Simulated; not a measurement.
# CuRu: one candidate of a structure search

Aim: relax a trial structure of CuRu and see where it ends.

Method: DFT PBE, scalar-relativistic, plane waves, PAW.

**1. Starting point**

The structure is hexagonal, space group P6_3/mmc (No. 194). Conventional cell: a = 3.223 Å, b = 3.223 Å, c = 4.707 Å, α = 90.00°, β = 90.00°, γ = 120.00°. Around Cu (site symmetry -3m) lie 6 Ru at 2.20 Å and 2 Cu at 2.35 Å. Ru (site symmetry -6m2) has 6 Cu at 2.20 Å as nearest neighbours.

As a file:

```cif
data_structure
_symmetry_space_group_name_H-M 'P 1'
_symmetry_Int_Tables_number 1
_cell_length_a 3.2227
_cell_length_b 3.2227
_cell_length_c 4.7066
_cell_angle_alpha 90.000
_cell_angle_beta 90.000
_cell_angle_gamma 120.000
_cell_volume 42.33
loop_
_atom_site_label
_atom_site_type_symbol
_atom_site_fract_x
_atom_site_fract_y
_atom_site_fract_z
_atom_site_occupancy
Cu1 Cu 0.00000 0.00000 0.00000 1
Cu2 Cu 0.00000 0.00000 0.50000 1
Ru1 Ru 0.33333 0.66667 0.25000 1
Ru2 Ru 0.66667 0.33333 0.75000 1
```

A structure generator made this guess: species swapped into a database cell of CoSe (P6_3/mmc, No. 194), with Cu on the Co sites and Ru on the Se sites. Its size is a rough estimate.

**2. A first look at the guess**

File input.yaml:

```yaml
crystal:
  lattice:
    - [3.22267832, 0.0, 0.0]
    - [-1.61133916, 2.79092129, 0.0]
    - [0.0, 0.0, 4.70660013]
  atoms:
    - { symbol: Cu, position: [0.0, 0.0, 0.0] }
    - { symbol: Cu, position: [0.0, 0.0, 0.5] }
    - { symbol: Ru, position: [0.33333333, 0.66666667, 0.25] }
    - { symbol: Ru, position: [0.66666667, 0.33333333, 0.75] }
basis:
  ecutwfc: 420
kpoints:
  mp_grid: { grid: [6, 6, 4] }
hamiltonian:
  xc: pbe
scf:
  occupations: { method: gaussian, width: 0.1 }
  lower_state_search: "off"
output:
  forces: true
  stress: true
  eigenvalues: true
```

Launch:

```sh
dft run input.yaml --threads 1 --pin off --max-ram 2560MiB --backend cpu --events-out ev --progress --plain --runs-dir out
```

Log, cut to the lines that bear on the results:

```text
Warning: RAYON_NUM_THREADS=1 ignored (pool sized by the plan → 1); use --threads N
[...]
Pseudopotentials: kind: paw
Pseudopotential: Cu, paw, valence charge 19, recommended cutoff 420 eV (normal), Cu.paw
Pseudopotential: Ru, paw, valence charge 16, recommended cutoff 420 eV (normal), Ru.paw
Functional definition: PBE
[...]
Crystal: 4 atoms, lattice volume = 42.332 Å³
Basis set: ecut = 420 eV, 843 PW (Γ), exchange–correlation on 48×48×64 points (8 copies of the dense FFT grid, shifted against one another)
Bands: 42, of which v1, the nominal top of the filled ones, is band 35 counted from 1 (34 counted from 0)
Symmetry: 24 space group operations
Space group: P63/mmc (ITA 194), of the structure as read, at distance tolerance 3.5e-5 Å
[...]
SCF converged after 8 iterations
Free energy (F): -24998.532132 eV
[...]
E sigma→0 (E₀):  -24998.514112 eV
Entropy (-TS):   -0.036041 eV (-9.010 meV/atom)
Fermi energy:    25.266731 eV
[...]
--- Forces (eV/Å), atoms counted from 1 ---
  atom   1  Cu     0.00000000    -0.00000000     0.00000000
  atom   2  Cu     0.00000000     0.00000000     0.00000000
  atom   3  Ru    -0.00000000     0.00000000     0.00000000
  atom   4  Ru    -0.00000000    -0.00000000     0.00000000
[...]
--- Stress (GPa, compression-positive) ---
      122.277995      -0.000000       0.000000
       -0.000000     122.277995       0.000000
        0.000000       0.000000     125.755347
  P = ⅓ Tr σ = 123.4371 GPa (1234.371 kbar)
--- Band table (eV; the first three rows and the last of 21) ---
[...]
```

It took 1.2 s on 1 thread of Intel Xeon 6975P-C (Granite Rapids), shared host; peak memory 0.37 GiB.

Read-out: pressure 123.4 GPa, largest force 0.00 eV/Å, gap on this mesh none (metal). A guess like this is first relaxed loosely on the coarse mesh.

[end of part 1 of 3]
